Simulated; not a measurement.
# (001) slab of rocksalt YN, 17.0 Å thick as cut, bare faces

Aim: relax the faces, then place the frontier levels against the vacuum by PBEsol, HSE06 and r²SCAN.

Program: an electronic-structure code, PAW, plane waves. These are calculated values, not measurements.

**1. The system as built**

16 atoms (8 N, 8 Y); a = 3.434 Å, b = 3.434 Å, c = 29.998 Å, α = 90.00°, β = 90.00°, γ = 90.00°. All atoms were shaken off their sites by about 0.02 Å along each axis.

The runs, in order: (2) PBEsol relaxation at a 6×6×1 mesh, on 7 threads of Arm Neoverse-V2; (3) HSE06 single point at a 4×4×1 mesh, on 7 threads of Arm Neoverse-V2; (4) r²SCAN single point at a 4×4×1 mesh, on 7 threads of Arm Neoverse-V2.

**2. PBEsol relaxation in the fixed cell**

in.yaml reads:

```yaml
crystal:
  lattice:
    - [2.428224, 2.428224, 0.000000]
    - [-2.428224, 2.428224, 0.000000]
    - [0.000000, 0.000000, 29.997567]
  atoms:
    - { symbol: N, position: [0.510857, 0.506801, 0.216142] }
    - { symbol: N, position: [0.497301, 0.504205, 0.378564] }
    - { symbol: N, position: [0.509194, 0.499801, 0.541716] }
    - { symbol: N, position: [0.498839, 0.502084, 0.702857] }
    - { symbol: N, position: [0.993898, 0.006440, 0.297620] }
    - { symbol: N, position: [0.997666, 0.005407, 0.459581] }
    - { symbol: N, position: [0.003813, 0.003701, 0.622632] }
    - { symbol: N, position: [0.995643, 0.994067, 0.783220] }
    - { symbol: Y, position: [0.997958, 0.010438, 0.216481] }
    - { symbol: Y, position: [0.992938, 0.996706, 0.378212] }
    - { symbol: Y, position: [0.003054, 0.991375, 0.540763] }
    - { symbol: Y, position: [0.998875, 0.995577, 0.701142] }
    - { symbol: Y, position: [0.506826, 0.516233, 0.297279] }
    - { symbol: Y, position: [0.504746, 0.503738, 0.459971] }
    - { symbol: Y, position: [0.503205, 0.498068, 0.621740] }
    - { symbol: Y, position: [0.504854, 0.501900, 0.782691] }
kpoints:
  mp_grid: { grid: [6, 6, 1] }
hamiltonian:
  xc: pbesol
scf:
  occupations: { method: fermi_dirac, width: 0.01 }
relax:
  f_tol: 0.03
  max_steps: 80
  escape_saddle: false
  adjacent_minimum: "off"
output:
  forces: true
  eigenvalues: true
  populations: true
```

Only the run's report was kept, not its log:

```csv
item,value
plane waves,6873
k points,20
bands,80
electrons,128
SCF iterations of the last step,7
free energy (eV),-33416.2568
E at zero smearing (eV),-33416.2568
Fermi energy (eV),6.814
largest force (eV/Å),0.020 on atom 3
```

Wall time 82 s (7 threads of Arm Neoverse-V2, shared host); peak memory 1.6 GiB.

Step by step:

```csv
accepted step,energy change (eV),largest force component (eV/Å),SCF cycles
1,0.000,0.806,7
2,-0.120,0.210,10
3,-0.127,0.062,8
4,-0.129,0.032,9
5,-0.129,0.017,7
```

Largest shifts, less the median shift:

```csv
atom,shift (Å),dx,dy,dz
N1,0.130,0.007,-0.009,0.130
N8,0.102,-0.031,0.004,-0.098
Y9,0.082,0.019,-0.023,0.077
Y13,0.056,0.020,-0.048,0.021
N7,0.047,-0.014,-0.023,-0.038
Y12,0.046,-0.012,0.020,0.040
Y16,0.039,-0.001,0.001,-0.039
Y11,0.038,-0.035,0.016,-0.003
```

Bonds in the relaxed cell, counted within a distance cut:

```csv
pair,count,mean (Å),spread (Å),least,most
N–Y,46,2.421,0.033,2.325,2.467
```

At a 6×6×1 mesh the filled levels end at 6.738 eV and the empty ones begin at 6.891 eV, a spacing of 0.15 eV.

The top filled level lies 3.29 eV and the lowest empty level 3.13 eV below the vacuum level.

**3. Single point with HSE06**

in.yaml reads:

```yaml
crystal:
  lattice:
    - [2.428224, 2.428224, 0.000000]
    - [-2.428224, 2.428224, 0.000000]
    - [0.000000, 0.000000, 29.997567]
  atoms:
    - { symbol: N, position: [0.510960, 0.503477, 0.220287] }
    - { symbol: N, position: [0.505950, 0.503154, 0.378889] }
    - { symbol: N, position: [0.505385, 0.503118, 0.540564] }
    - { symbol: N, position: [0.504011, 0.502451, 0.703129] }
    - { symbol: N, position: [0.998505, 0.001965, 0.296945] }
    - { symbol: N, position: [0.997360, 0.001982, 0.459496] }
    - { symbol: N, position: [0.996480, 0.001970, 0.621170] }
    - { symbol: N, position: [0.990594, 0.001290, 0.779782] }
    - { symbol: Y, position: [0.997503, 0.001881, 0.218862] }
    - { symbol: Y, position: [0.999027, 0.001845, 0.378726] }
    - { symbol: Y, position: [0.999666, 0.001848, 0.540481] }
    - { symbol: Y, position: [0.001042, 0.002138, 0.702301] }
    - { symbol: Y, position: [0.501473, 0.502305, 0.297788] }
    - { symbol: Y, position: [0.502866, 0.502289, 0.459615] }
    - { symbol: Y, position: [0.503701, 0.502392, 0.621362] }
    - { symbol: Y, position: [0.505144, 0.502436, 0.781215] }
kpoints:
  mp_grid: { grid: [4, 4, 1] }
hamiltonian:
  xc: hse06
scf:
  occupations: { method: fermi_dirac, width: 0.01 }
output:
  forces: true
  eigenvalues: true
  populations: true
  eigenstates: { kpoints: [[0, 0, 0]], e_range: [-4.0, 4.0], localisation: true }
```

From the report of the run (the log itself wasn't saved):

```csv
item,value
plane waves,6873
k points,10
bands,80
electrons,128
SCF iterations,29
outer exchange loops,2
free energy (eV),-33906.7573
E at zero smearing (eV),-33906.7573
Fermi energy (eV),6.827
largest force (eV/Å),0.157 on atom 9
```

Wall time 5.1 min (7 threads of Arm Neoverse-V2, shared host); peak memory 6 GiB.

At a 4×4×1 mesh the filled levels end at 6.294 eV and the empty ones begin at 7.359 eV, a spacing of 1.06 eV.

On these atoms HSE06 leaves forces up to 0.16 eV/Å (on Y9), as they were relaxed at another level of theory (and may have been on other k points).

Planar mean of the electrostatic potential energy along c, from the vacuum level:

| z (Å) | v (eV) |
| --- | --- |
| 0.00 | 0.00 |
| 0.56 | 0.00 |
| 0.97 | 0.00 |
| 1.53 | 0.00 |
| 2.08 | 0.00 |
| 2.50 | 0.00 |
| 3.06 | 0.00 |
| 3.61 | -0.03 |
| 4.03 | -0.08 |
| 4.58 | -0.30 |
| 5.00 | -0.78 |
| 5.56 | -3.03 |
| 6.11 | -12.74 |
| 6.53 | -19.59 |
| 7.08 | -12.06 |
| 7.64 | -3.34 |
| 8.05 | -4.80 |
| 8.61 | -16.43 |
| 9.17 | -17.62 |
| 9.58 | -8.53 |
| 10.14 | -3.21 |
| 10.69 | -8.34 |
| 11.11 | -17.60 |
| 11.67 | -16.69 |
| 12.08 | -7.28 |
| 12.64 | -3.20 |
| 13.19 | -9.97 |
| 13.61 | -18.74 |
| 14.17 | -15.04 |
| 14.72 | -4.34 |
| 15.14 | -3.42 |
| 15.69 | -11.70 |
| 16.25 | -19.82 |
| 16.67 | -13.38 |
| 17.22 | -3.74 |
| 17.78 | -5.10 |
| 18.19 | -13.57 |
| 18.75 | -19.43 |
| 19.17 | -11.56 |
| 19.72 | -3.45 |
| 20.28 | -6.04 |
| 20.69 | -14.84 |
| 21.25 | -18.76 |
| 21.80 | -6.96 |
| 22.22 | -3.18 |
| 22.78 | -8.67 |
| 23.33 | -19.48 |
| 23.75 | -15.94 |
| 24.30 | -4.57 |
| 24.86 | -1.11 |
| 25.28 | -0.43 |
| 25.83 | -0.12 |
| 26.25 | -0.05 |
| 26.80 | -0.02 |
| 27.36 | -0.01 |
| 27.78 | 0.00 |
| 28.33 | 0.00 |
| 28.89 | 0.00 |
| 29.30 | 0.00 |
| 29.86 | 0.00 |

The top filled level lies 3.70 eV and the lowest empty level 2.63 eV below the vacuum level.

**4. r²SCAN on the same atoms**

in.yaml: that of step 3 with these lines changed.

```diff
@@ -25,3 +25,3 @@
 hamiltonian:
-  xc: hse06
+  xc: r2scan
 scf:
```

Only the run's report was kept, not its log:

```csv
item,value
plane waves,8941
k points,10
bands,80
electrons,128
SCF iterations,10
free energy (eV),-33985.9780
E at zero smearing (eV),-33985.9780
Fermi energy (eV),7.010
largest force (eV/Å),0.306 on atom 9
```

Run time: 24 s. Hardware: 7 threads of Arm Neoverse-V2, shared host; peak memory 2 GiB.

Top filled level 6.750 eV, lowest empty level 7.268 eV: 0.52 eV apart at a 4×4×1 mesh.

On these atoms r²SCAN leaves forces up to 0.31 eV/Å (on Y9), as they were relaxed at another level of theory (and may have been on other k points).

The top filled level lies 3.34 eV and the lowest empty level 2.82 eV below the vacuum level.

**5. What came out**

| level | time | k points | top filled to lowest empty (eV) | top filled below vacuum (eV) |
| --- | --- | --- | --- | --- |
| PBEsol, relaxation | 82 s (7 CPU threads) | 6×6×1 | 0.15 | 3.29 |
| HSE06 | 5.1 min (7 CPU threads) | 4×4×1 | 1.06 | 3.70 |
| r²SCAN | 24 s (7 CPU threads) | 4×4×1 | 0.52 | 3.34 |

```
     quantity                             value
   relaxation  5 recorded steps, 0.13 eV gained
largest shift                       0.13 Å (N1)
   mean bonds                       N–Y 2.421 Å
```

**What this shows.** Relaxation gains 0.13 eV, with shifts up to 0.13 Å (N1). At the same k points, r²SCAN gives a spacing 0.55 eV smaller than the 1.06 eV of HSE06. Rows on different k points differ by sampling as well as by level. The price of HSE06 is about 13 times the time of r²SCAN here.
